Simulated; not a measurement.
# Ti3W2N5: a trial structure relaxed, part 3 of 3

Aim: relax a trial structure of Ti3W2N5 and see where it ends.

DFT PBE, scalar-relativistic, plane waves, PAW. Earlier steps stand in the parts before.

## 5. Full relaxation

The end of the coarse run is made exact in the group found at a tolerance of 0.06 Å and reduced to its primitive cell. 

input.yaml reads:

```yaml
crystal:
  lattice:
    - [2.8853911881, 0.0, 0.0]
    - [-1.4426955941, 2.4988220688, 0.0]
    - [0.0, 0.0, 13.8895027518]
  atoms:
    - { symbol: Ti, position: [0.3333333333, 0.6666666667, 0.8070080531] }
    - { symbol: Ti, position: [0.3333333333, 0.6666666667, 0.1929919469] }
    - { symbol: Ti, position: [0.3333333333, 0.6666666667, 0.0] }
    - { symbol: W, position: [0.3333333333, 0.6666666667, 0.396836188] }
    - { symbol: W, position: [0.3333333333, 0.6666666667, 0.603163812] }
    - { symbol: "N", position: [0.0, 0.0, 0.6988367277] }
    - { symbol: "N", position: [0.0, 0.0, 0.9019616016] }
    - { symbol: "N", position: [0.0, 0.0, 0.0980383984] }
    - { symbol: "N", position: [0.0, 0.0, 0.3011632723] }
    - { symbol: "N", position: [0.0, 0.0, 0.5] }
basis:
  ecutwfc: 420
kpoints:
  mp_grid: { grid: [12, 12, 4] }
hamiltonian:
  xc: pbe
scf:
  occupations: { method: gaussian, width: 0.1 }
output:
  forces: true
  stress: true
  eigenvalues: true
relax:
  adjacent_minimum: "off"
  f_tol: 0.01
  max_steps: 80
  cell: { stress_tol: 0.05 }
```

Launch:

```console
$ dft run input.yaml --threads 1 --pin off --max-ram 2560MiB --backend cpu --events-out ev --progress --plain --runs-dir out
```

What it wrote:

```text
Warning: RAYON_NUM_THREADS=1 ignored (pool sized by the plan → 1); use --threads N
Engine: dft, x86_64-unknown-linux-gnu
Pseudopotentials: kind: paw
Pseudopotential: Ti, paw, valence charge 12, recommended cutoff 420 eV (normal), Ti.paw
Pseudopotential: W, paw, valence charge 14, recommended cutoff 420 eV (normal), W.paw
Pseudopotential: N, paw, valence charge 5, recommended cutoff 420 eV (normal), N.paw
Functional definition: PBE
  parameter kappa = 0.804
  parameter beta = 0.06672455060314922
  exchange = pbe_x(kappa = kappa, mu = beta*pi^2/3)
  correlation = pbe_c(beta = beta)
Crystal: 10 atoms, lattice volume = 100.144 Å³
Basis set: ecut = 420 eV, 1943 PW (Γ), exchange–correlation on 40×40×192 points (8 copies of the dense FFT grid, shifted against one another)
Bands: 55, of which v1, the nominal top of the filled ones, is band 45 counted from 1 (44 counted from 0)
Symmetry: 12 space group operations
Space group: P-6m2 (ITA 187), of the structure as read, at distance tolerance 4.6e-5 Å
k-points: 57 of 576 (time reversal used)
Non-local potential: Ti, projectors of the file, l = 0: 3, l = 1: 2, l = 2: 3, l = 3: 1
Non-local potential: W, projectors of the file, l = 0: 3, l = 1: 2, l = 2: 2, l = 3: 1
Non-local potential: N, projectors of the file, l = 0: 2, l = 1: 2, l = 2: 1
PAW form: soft (Blöchl's): semilocal exchange-correlation on the pseudo side does not see the compensation charge
PAW one-centre angular grid: Ti, 590 points (default); XC on 64 Gauss nodes
PAW one-centre angular grid: W, 590 points (default); XC on 64 Gauss nodes
PAW one-centre angular grid: N, 110 points (default); XC on 64 Gauss nodes
Initial density: superposition of atomic densities (neutral atoms: chi_scale 0, normalization atom), corrected by the library's trained network
Initial wavefunctions: pseudopotential atomic-orbital guess
Functional: x = pbe(κ = 0.804, μ = 0.2195149727645171), c = pbe(β = 0.06672455060314922)
SCF iter   1: F=—  HF=-30198.623167 eV  |F-HF|=—  |Δ(HF+E_count)|=         —  Δρ=2.15e-2  dr2=3.62e0  ethr=1.77e-3  ⟨swp⟩=4.5  Hψ=11861  notcnv=0
preconditioner: auto → Kerker (q_TF=auto, 2.675 Å⁻¹)  [metal: Δε(μ)=0.027 eV  Ē_g=8.741 eV  σ=0.100 eV  W_gap=0.15  n_scr=40 (ndim 8)  ℏωp=26.0 eV  f_vac=0.000  D(μ)=4.55/eV (n_scr^D=54)]
SCF iter   2: F=—  HF=-30198.519831 eV  |F-HF|=—  |Δ(HF+E_count)|=   1.03e-1  Δρ=1.12e-2  dr2=1.78e0  ethr=1.77e-3  ⟨swp⟩=2.1  Hψ=3957  notcnv=0  defer=214
SCF iter   3: F=—  HF=-30198.449185 eV  |F-HF|=—  |Δ(HF+E_count)|=   7.06e-2  Δρ=3.63e-3  dr2=2.23e-1  ethr=1.77e-3  ⟨swp⟩=2.0  Hψ=3230  notcnv=0  defer=214
SCF iter   4: F=—  HF=-30198.440308 eV  |F-HF|=—  |Δ(HF+E_count)|=   8.88e-3  Δρ=1.76e-3  dr2=9.24e-3  ethr=2.51e-4  ⟨swp⟩=1.4  Hψ=3697  notcnv=0  defer=190
SCF iter   5: F=—  HF=-30198.439574 eV  |F-HF|=—  |Δ(HF+E_count)|=   7.35e-4  Δρ=6.52e-4  dr2=4.66e-4  ethr=1.04e-5  ⟨swp⟩=2.0  Hψ=3690  notcnv=0  defer=190
SCF iter   6: F=—  HF=-30198.439529 eV  |F-HF|=—  |Δ(HF+E_count)|=   4.46e-5  Δρ=1.84e-4  dr2=8.22e-5  ethr=5.24e-7  ⟨swp⟩=2.0  Hψ=4155  notcnv=0  defer=190
SCF iter   7: F=—  HF=-30198.439504 eV  |F-HF|=—  |Δ(HF+E_count)|=   2.45e-5  Δρ=5.19e-5  dr2=4.14e-6  ethr=9.24e-8  ⟨swp⟩=2.0  Hψ=3744  notcnv=0  defer=190
SCF iter   8: F=—  HF=-30198.439504 eV  |F-HF|=—  |Δ(HF+E_count)|=   3.91e-8  Δρ=1.54e-5  dr2=3.07e-7  ethr=4.65e-9  ⟨swp⟩=2.0  Hψ=4333  notcnv=0  defer=190
SCF iter   9: F=-30198.439504 eV  HF=-30198.439504 eV  |F-HF|=1.36e-8  |Δ(HF+E_count)|=   9.87e-9  Δρ=4.10e-6  dr2=2.55e-8  ethr=1.12e-10  ⟨swp⟩=14.0  Hψ=13429  notcnv=0
SCF 1 converged in 9 iterations: F = -30198.439504 eV  dr2 = 2.55e-8
relax step   1: F+E_penalty+E_count = -30198.43950435 eV  Δ(F+E_penalty+E_count) = +0.000e0 eV  max|allowed force component| = 5.224e-2 eV/Å  Δτ_max = 0.0000 Å  P = -0.023 GPa  Ω = 100.144 Å³  (9 SCF iters, dr2 threshold 1.00e-7 eV, accepted)
Crystal: 10 atoms, lattice volume = 100.086 Å³
Initial density: handed on by an earlier stage of this run
Initial wavefunctions: those handed on with the density
iter 1 solved again at ethr=1.31e-6 eV; its pass at ethr=3.10e-3 eV (dr2=1.16e-3 eV) is discarded
SCF iter   1: F=—  HF=-30198.439874 eV  |F-HF|=—  |Δ(HF+E_count)|=         —  Δρ=5.73e-4  dr2=1.19e-3  ethr=1.31e-6  ⟨swp⟩=2.1  Hψ=14797  notcnv=0
preconditioner: auto → Kerker (q_TF=auto, 2.675 Å⁻¹)  [metal: Δε(μ)=0.020 eV  Ē_g=8.829 eV  σ=0.100 eV  W_gap=0.11  n_scr=40 (ndim 8)  ℏωp=26.0 eV  f_vac=0.000  D(μ)=5.16/eV (n_scr^D=54)]
SCF iter   2: F=—  HF=-30198.439829 eV  |F-HF|=—  |Δ(HF+E_count)|=   4.55e-5  Δρ=3.08e-4  dr2=4.02e-4  ethr=1.31e-6  ⟨swp⟩=1.0  Hψ=3135  notcnv=0
SCF iter   3: F=—  HF=-30198.439806 eV  |F-HF|=—  |Δ(HF+E_count)|=   2.33e-5  Δρ=5.62e-5  dr2=1.44e-5  ethr=4.52e-7  ⟨swp⟩=1.0  Hψ=3136  notcnv=0
SCF iter   4: F=—  HF=-30198.439774 eV  |F-HF|=—  |Δ(HF+E_count)|=   3.19e-5  Δρ=2.60e-5  dr2=1.60e-6  ethr=1.62e-8  ⟨swp⟩=2.0  Hψ=3692  notcnv=0
iter 5 did not close the SCF: its close was put off for the readings that it lacked (scf_convergence_deferred on its scf_iter line)
SCF iter   5: F=-30198.439773 eV  HF=-30198.439774 eV  |F-HF|=2.12e-7  |Δ(HF+E_count)|=   1.37e-7  Δρ=8.72e-6  dr2=2.52e-7  ethr=1.80e-9  ⟨swp⟩=2.0  Hψ=4340  notcnv=0
SCF iter   6: F=-30198.439774 eV  HF=-30198.439774 eV  |F-HF|=3.91e-8  |Δ(HF+E_count)|=   1.16e-8  Δρ=2.54e-6  dr2=4.27e-8  ethr=2.83e-10  ⟨swp⟩=4.0  Hψ=9931  notcnv=0
SCF 2 converged in 6 iterations: F = -30198.439774 eV  dr2 = 4.27e-8
relax step   2: F+E_penalty+E_count = -30198.43977352 eV  Δ(F+E_penalty+E_count) = -2.692e-4 eV  max|allowed force component| = 2.489e-2 eV/Å  Δτ_max = 0.0025 Å  P = +0.049 GPa  Ω = 100.086 Å³  energy of the carried Pulay correction = +1.753e-4 eV  (6 SCF iters, dr2 threshold 3.49e-7 eV, accepted)
Crystal: 10 atoms, lattice volume = 100.116 Å³
iter 1 solved again at ethr=4.80e-7 eV; its pass at ethr=3.10e-3 eV (dr2=4.27e-4 eV) is discarded
SCF iter   1: F=—  HF=-30198.439936 eV  |F-HF|=—  |Δ(HF+E_count)|=         —  Δρ=2.74e-4  dr2=4.38e-4  ethr=4.80e-7  ⟨swp⟩=2.1  Hψ=14781  notcnv=0
preconditioner: auto → Kerker (q_TF=auto, 2.675 Å⁻¹)  [metal: Δε(μ)=0.018 eV  Ē_g=8.829 eV  σ=0.100 eV  W_gap=0.10  n_scr=40 (ndim 8)  ℏωp=26.0 eV  f_vac=0.000  D(μ)=5.31/eV (n_scr^D=54)]
SCF iter   2: F=—  HF=-30198.439927 eV  |F-HF|=—  |Δ(HF+E_count)|=   8.85e-6  Δρ=1.48e-4  dr2=1.56e-4  ethr=4.80e-7  ⟨swp⟩=1.0  Hψ=3135  notcnv=0
SCF iter   3: F=—  HF=-30198.439888 eV  |F-HF|=—  |Δ(HF+E_count)|=   3.93e-5  Δρ=2.83e-5  dr2=5.17e-6  ethr=1.76e-7  ⟨swp⟩=1.0  Hψ=3135  notcnv=0
SCF iter   4: F=—  HF=-30198.439887 eV  |F-HF|=—  |Δ(HF+E_count)|=   3.09e-7  Δρ=1.58e-5  dr2=5.63e-7  ethr=5.81e-9  ⟨swp⟩=1.9  Hψ=3465  notcnv=0
iter 5 did not close the SCF: its close was put off for the readings that it lacked (scf_convergence_deferred on its scf_iter line)
SCF iter   5: F=-30198.439887 eV  HF=-30198.439887 eV  |F-HF|=7.20e-8  |Δ(HF+E_count)|=   5.54e-8  Δρ=5.18e-6  dr2=8.69e-8  ethr=6.33e-10  ⟨swp⟩=2.0  Hψ=4344  notcnv=0
SCF iter   6: F=-30198.439887 eV  HF=-30198.439887 eV  |F-HF|=1.12e-8  |Δ(HF+E_count)|=   5.96e-9  Δρ=1.48e-6  dr2=1.26e-8  ethr=9.77e-11  ⟨swp⟩=2.6  Hψ=8733  notcnv=0
SCF 3 converged in 6 iterations: F = -30198.439887 eV  dr2 = 1.26e-8
relax step   3: F+E_penalty+E_count = -30198.43988724 eV  Δ(F+E_penalty+E_count) = -1.137e-4 eV  max|allowed force component| = 8.668e-3 eV/Å  Δτ_max = 0.0007 Å  P = +0.000 GPa  Ω = 100.116 Å³  energy of the carried Pulay correction = +8.465e-5 eV  (6 SCF iters, dr2 threshold 3.86e-7 eV, accepted)
Initial wavefunctions: pseudopotential atomic-orbital guess (no wavefunctions were taken with the density)
iter 1 solved again at ethr=6.55e-7 eV; its pass at ethr=3.10e-3 eV (dr2=5.83e-4 eV) is discarded
SCF iter   1: F=—  HF=-30198.439799 eV  |F-HF|=—  |Δ(HF+E_count)|=         —  Δρ=5.87e-6  dr2=2.05e-8  ethr=6.55e-7  ⟨swp⟩=3.1  Hψ=18678  notcnv=0
eigensolver tolerance schedule: the retry pair's looser diagonalisation over-reported the residual by 28484.76 of it (diagonalisation noise at an unbounded share of the residual, at the tolerance the schedule requests for it); recorded, not acted on — ethr = c·dr2/N_el stays at c = 1.0e-1
preconditioner: auto → Kerker (q_TF=auto, 2.675 Å⁻¹)  [metal: Δε(μ)=0.019 eV  Ē_g=8.829 eV  σ=0.100 eV  W_gap=0.11  n_scr=40 (ndim 8)  ℏωp=26.0 eV  f_vac=0.000  D(μ)=5.29/eV (n_scr^D=54)]
SCF iter   2: F=—  HF=-30198.439776 eV  |F-HF|=—  |Δ(HF+E_count)|=   2.29e-5  Δρ=3.01e-6  dr2=9.31e-9  ethr=2.30e-11  ⟨swp⟩=4.0  Hψ=7920  notcnv=0
SCF iter   3: F=—  HF=-30198.439776 eV  |F-HF|=—  |Δ(HF+E_count)|=   2.53e-9  Δρ=1.59e-6  dr2=4.38e-9  ethr=1.05e-11  ⟨swp⟩=1.0  Hψ=3135  notcnv=0
SCF iter   4: F=—  HF=-30198.439776 eV  |F-HF|=—  |Δ(HF+E_count)|=  8.59e-10  Δρ=3.65e-7  dr2=6.12e-10  ethr=4.92e-12  ⟨swp⟩=1.0  Hψ=3135  notcnv=0
SCF iter   5: F=—  HF=-30198.439776 eV  |F-HF|=—  |Δ(HF+E_count)|=  6.55e-11  Δρ=2.45e-7  dr2=1.44e-10  ethr=1.00e-12  ⟨swp⟩=2.0  Hψ=3665  notcnv=0
SCF iter   6: F=-30198.439776 eV  HF=-30198.439776 eV  |F-HF|=1.46e-11  |Δ(HF+E_count)|=  2.91e-11  Δρ=4.77e-8  dr2=3.76e-12  ethr=1.00e-12  ⟨swp⟩=5.8  Hψ=10409  notcnv=0
SCF 4 converged in 6 iterations: F = -30198.439776 eV  dr2 = 3.76e-12
relax step   4: F+E_penalty+E_count = -30198.43977639 eV  Δ(F+E_penalty+E_count) = +1.109e-4 eV  max|allowed force component| = 8.697e-3 eV/Å  Δτ_max = 0.0000 Å  P = -0.001 GPa  Ω = 100.116 Å³  stress off target by 3.91e-3 GPa  SCF on the basis re-selected at this cell (its energy is not comparable with the rows above)  (6 SCF iters)
basis re-selected at this cell: Δ(F+E_penalty+E_count) = +1.109e-4 eV, ΔP = -0.001 GPa vs the last step (what re-selecting the basis moved, of the pressure what is left beyond the Pulay correction that the steps carried, after the strain that the cell walked since its last selection, with what the two solves' SCF thresholds leave and, on support functions, any second-order correction that the steps lacked; it is no measure of the basis error at this ecutwfc). This SCF's stress stands 3.91e-3 GPa from its target on what of the cell is left free (relax.cell.stress_tol is 5.00e-2 GPa) and its largest allowed force component is 8.70e-3 eV/Å (relax.f_tol is 1.00e-2 eV/Å): within both
SCF converged after 6 iterations
Free energy (F): -30198.439776 eV
Harris-Foulkes:  -30198.439776 eV  (|F-HF|=1.46e-11)
Internal energy: -30198.413341 eV  (E = F + TS)
E sigma→0 (E₀):  -30198.426559 eV
Entropy (-TS):   -0.026435 eV (-2.644 meV/atom)
Fermi energy:    18.603857 eV
--- Per-component energies (eV) ---
  E_band       = -405.423277
  E_kinetic    = 2385.441619
  E_local      = -3957.233168  (includes V_loc(G=0)·N_el)
  E_nonlocal   = 246.331738
  E_hartree    = 1505.698463
  E_xc         = -1134.049225
  E_vxc        = -1235.622748  (∫ρ·V_xc dr)
  E_paw        = -20902.243382  (= ΣΔE_a)
  E_vpaw       = -855.738396  (= ΣTr[D̂ρ^β])
  E_aug_tail   = 0.000749  (compensation charges beyond the density's cutoff)
  E_ewald      = -8342.360136
  E_smearing   = -0.026435  (= −TS)
  E_closure    = 0.000000  (closes the sum)
  Σ components = -30198.439776   (vs F -30198.439776, Δ=0.00e0)
--- Forces (eV/Å), atoms counted from 1 ---
  atom   1  Ti    -0.00000000    -0.00000000     0.00407632
  atom   2  Ti    -0.00000000    -0.00000000    -0.00407632
  atom   3  Ti    -0.00000000    -0.00000000     0.00000000
  atom   4  W     -0.00000000    -0.00000000     0.00318401
  atom   5  W     -0.00000000    -0.00000000    -0.00318401
  atom   6  N     -0.00000000    -0.00000000     0.00482457
  atom   7  N      0.00000000     0.00000000    -0.00869691
  atom   8  N      0.00000000     0.00000000     0.00869691
  atom   9  N     -0.00000000    -0.00000000    -0.00482457
  atom  10  N     -0.00000000    -0.00000000     0.00000000
  max |Σ_I F_I| component: 6.01e-16 eV/Å
--- Stress (GPa, compression-positive) ---
       -0.003910       0.000000       0.000000
       -0.000000      -0.003910       0.000000
        0.000000       0.000000       0.003653
  P = ⅓ Tr σ = -0.0014 GPa (-0.014 kbar)
--- Band table (eV; the first three rows and the last of 57) ---
  k-point 0: bands = ["-57.2015", "-57.1832", "-38.2853", "-38.2610", "-38.1965", "-21.8863", "-21.5316", "-21.0398", "-21.0398", "-21.0095", "-21.0095", "-14.8783", "-14.6506", "-14.2773", "-14.2773", "-14.2362", "-14.2331", "-14.2331", "-14.2138", "-14.2138", "-0.3472", "1.4210", "2.1575", "3.1720", "4.1134", "8.7359", "10.5866", "12.5738", "12.5928", "12.5928", "13.4124", "13.7453", "13.7453", "14.0206", "14.0206", "15.4949", "15.5862", "15.7787", "15.7787", "16.1916", "16.1916", "17.3823", "17.3823", "17.9362", "18.0156", "18.8612", "18.8612", "19.5738", "19.5738", "19.7217", "19.7217", "20.0593", "20.5351", "20.5573", "20.5573"]
  k-point 1: bands = ["-57.2015", "-57.1832", "-38.2853", "-38.2610", "-38.1965", "-21.8863", "-21.5316", "-21.0398", "-21.0398", "-21.0095", "-21.0095", "-14.8785", "-14.6502", "-14.2773", "-14.2773", "-14.2363", "-14.2331", "-14.2331", "-14.2138", "-14.2138", "-0.3466", "1.4082", "2.1906", "3.1325", "4.1351", "8.7115", "10.6678", "12.3479", "12.5929", "12.5929", "13.7118", "13.7451", "13.7451", "14.0206", "14.0206", "14.9682", "15.7797", "15.7797", "16.1281", "16.1898", "16.1898", "17.3810", "17.3854", "17.3854", "18.5116", "18.8693", "18.8693", "19.3888", "19.3888", "19.9220", "20.0077", "20.0077", "20.5283", "20.5283", "20.5872"]
  k-point 2: bands = ["-57.2015", "-57.1832", "-38.2853", "-38.2610", "-38.1965", "-21.8863", "-21.5316", "-21.0398", "-21.0398", "-21.0095", "-21.0095", "-14.8788", "-14.6498", "-14.2773", "-14.2773", "-14.2364", "-14.2331", "-14.2331", "-14.2138", "-14.2138", "-0.3460", "1.3960", "2.2248", "3.0923", "4.1556", "8.6880", "10.7579", "12.1651", "12.5928", "12.5928", "13.7447", "13.7447", "14.0207", "14.0207", "14.0720", "14.5761", "15.7806", "15.7806", "16.1880", "16.1880", "16.6062", "16.8957", "17.3884", "17.3884", "18.7828", "18.8783", "18.8783", "19.2985", "19.2985", "19.7644", "20.3534", "20.3534", "20.3830", "20.3830", "20.6312"]
  k-point 56: bands = ["-57.1285", "-57.1112", "-38.1727", "-38.1517", "-38.0889", "-21.6959", "-21.6725", "-21.6400", "-21.6190", "-21.5724", "-21.3645", "-14.7694", "-14.6955", "-14.6941", "-14.6768", "-14.6502", "-14.6343", "-14.5998", "-14.4902", "-14.1179", "1.5187", "2.8409", "2.8556", "4.7156", "4.7400", "9.1847", "10.1187", "10.5740", "11.0073", "11.7120", "12.3559", "12.4191", "12.7317", "12.7730", "13.3813", "13.4735", "13.9973", "14.1880", "15.1022", "15.4108", "16.0027", "16.6257", "18.5419", "18.6949", "19.0308", "19.1677", "19.8711", "19.9967", "20.2225", "20.4777", "20.8759", "21.1247", "21.3098", "21.4333", "22.0744"]
--- Relaxed structure (3 steps of the walk, 3 accepted, 1 SCFs on fresh bases) ---
  F+E_penalty+E_count = -30198.43977639 eV   max|allowed force component| = 8.697e-3 eV/Å   (the final SCF, on the basis selected at the relaxed cell)
  cell:  # Å, volume = 100.1161 Å³
    - [2.883941440756635, 2.8852994298169106e-11, 0.0]
    - [-1.4419707204033048, 2.4975665507075138, 0.0]
    - [0.0, 0.0, 13.899544211906022]
  atoms:
    - { symbol: Ti, position: [0.3333333333333333, 0.6666666666666666, 0.8070080004290858] }
    - { symbol: Ti, position: [0.3333333333333333, 0.6666666666666666, 0.19299199957091417] }
    - { symbol: Ti, position: [0.3333333333333333, 0.6666666666666666, 0.0] }
    - { symbol: W, position: [0.3333333333333333, 0.6666666666666666, 0.3967055058689834] }
    - { symbol: W, position: [0.3333333333333333, 0.6666666666666666, 0.6032944941310167] }
    - { symbol: N, position: [0.0, -3.700743415524894e-17, 0.6989402146542036] }
    - { symbol: N, position: [0.0, -3.700743415524894e-17, 0.901889744752897] }
    - { symbol: N, position: [0.0, -3.700743415524894e-17, 0.09811025524710291] }
    - { symbol: N, position: [0.0, -3.700743415524894e-17, 0.3010597853457963] }
    - { symbol: N, position: [0.0, -3.700743415524894e-17, 0.5] }
```

It took 4 min on 1 thread of Intel Xeon at 2.50GHz (Skylake/Cascade Lake), shared host; peak memory 0.55 GiB.

Step by step:

| step | E - E(step 1) (eV/cell) | largest force component (eV/Å) | pressure (GPa) | volume (Å³) |
| --- | --- | --- | --- | --- |
| 1 | 0.0000 | 0.0522 | -0.02 | 100.14 |
| 2 | -0.0003 | 0.0249 | 0.05 | 100.09 |
| 3 | -0.0004 | 0.0087 | 0.00 | 100.12 |
| 4 | -0.0003 | 0.0087 | 0.00 | 100.12 |

Step 1 is the start. Step 4 repeats the geometry before it on a plane-wave basis chosen anew for that cell, so its energy need not be comparable with the rows above.

|  | before | after | change |
| --- | --- | --- | --- |
| a (Å) | 2.885 | 2.884 | -0.1 % |
| b (Å) | 2.885 | 2.884 | -0.1 % |
| c (Å) | 13.890 | 13.900 | +0.1 % |
| volume (Å³/atom) | 10.01 | 10.01 | 0.0 % |
| shortest distance (Å) | 2.125 | 2.124 | 0.0 % |
| space group (0.01 Å) | P-6m2 | P-6m2 | same |

Forces and stress were held to the start's 12 operations: a distortion of lower symmetry was not tested.

## 6. Changed: symmetry.detect false, ecutrho_ratio 12

input.yaml reads:

```yaml
crystal:
  lattice:
    - [2.8839414408, 0.0, 0.0]
    - [-1.4419707204, 2.4975665507, 0.0]
    - [0.0, 0.0, 13.8995442119]
  atoms:
    - { symbol: Ti, position: [0.3333333333, 0.6666666667, 0.8070080004] }
    - { symbol: Ti, position: [0.3333333333, 0.6666666667, 0.1929919996] }
    - { symbol: Ti, position: [0.3333333333, 0.6666666667, 0.0] }
    - { symbol: W, position: [0.3333333333, 0.6666666667, 0.3967055059] }
    - { symbol: W, position: [0.3333333333, 0.6666666667, 0.6032944941] }
    - { symbol: "N", position: [0.0, 0.0, 0.6989402147] }
    - { symbol: "N", position: [0.0, 0.0, 0.9018897448] }
    - { symbol: "N", position: [0.0, 0.0, 0.0981102552] }
    - { symbol: "N", position: [0.0, 0.0, 0.3010597853] }
    - { symbol: "N", position: [0.0, 0.0, 0.5] }
  symmetry: { detect: false }
basis:
  ecutwfc: 420
  ecutrho_ratio: 12
kpoints:
  mp_grid: { grid: [12, 12, 4] }
hamiltonian:
  xc: pbe
scf:
  occupations: { method: gaussian, width: 0.1 }
output:
  forces: true
  eigenvalues: true
  stress: true
```

Launch:

```console
$ dft run input.yaml --threads 1 --pin off --max-ram 2560MiB --backend cpu --events-out ev --progress --plain --runs-dir out
```

What it wrote, shortened:

```text
Warning: RAYON_NUM_THREADS=1 ignored (pool sized by the plan → 1); use --threads N
[...]
Pseudopotentials: kind: paw
Pseudopotential: Ti, paw, valence charge 12, recommended cutoff 420 eV (normal), Ti.paw
Pseudopotential: W, paw, valence charge 14, recommended cutoff 420 eV (normal), W.paw
Pseudopotential: N, paw, valence charge 5, recommended cutoff 420 eV (normal), N.paw
Functional definition: PBE
[...]
Crystal: 10 atoms, lattice volume = 100.116 Å³
[...]
  atom   5  W      0.00000001     0.00000000    -0.00312594
  atom   6  N      0.00000000    -0.00000001     0.00473422
  atom   7  N      0.00000000    -0.00000001    -0.00871996
  atom   8  N     -0.00000000     0.00000000     0.00872019
[...]
--- Stress (GPa, compression-positive) ---
       -0.003887       0.000000      -0.000000
        0.000000      -0.003887       0.000000
       -0.000000       0.000000       0.003533
  P = ⅓ Tr σ = -0.0014 GPa (-0.014 kbar)
--- Band table (eV; the first three rows and the last of 292) ---
[...]
```

Run time: 4.8 min. Hardware: 1 thread of Intel Xeon at 2.50GHz (Skylake/Cascade Lake), shared host; peak memory 1.4 GiB.

| run | ending | energy change | pressure (GPa) | gap (eV) | force (eV/Å) | cycles | time |
| --- | --- | --- | --- | --- | --- | --- | --- |
| step 5 | converged | 0 | 0.0 | 0.00 | 0.01 | - | 4 min |
| variant | converged | 0.0 meV/atom | 0.0 | 0.00 | 0.01 | 9 | 4.8 min |

Changing the use of symmetry and numerical grids hardly moves the energy: 0.0 meV/atom.

## 7. What came out

What follows sums up all 3 parts. Changes of volume or cell count from the first structure of part 1.

| quantity | value |
| --- | --- |
| symmetry at the end (tolerance 0.05 Å) | space group P-6m2 (No. 187) |
| conventional cell | a = 2.884 Å, b = 2.884 Å, c = 13.900 Å, α = 90.00°, β = 90.00°, γ = 120.00° |
| volume | 10.01 Å³/atom |
| energy over the elements (uncorrected; H, N, O, F and Cl as molecules) | -0.97 eV/atom |
| gap on the mesh | none (metal) |

What this shows: The space group P-6m2 (No. 187) is kept, and the volume per atom shrinks by 22.3 % from the first guess. It lies below the elements, which doesn't yet make it stable: competing phases were not computed in this session. No finished test with a distortion of lower symmetry is shown, so the end may be a saddle point. The runs treat W without spin-orbit coupling. Some metallic runs here have no spin polarisation while others do, so their energies compare only roughly. Other magnetic orders were not searched.
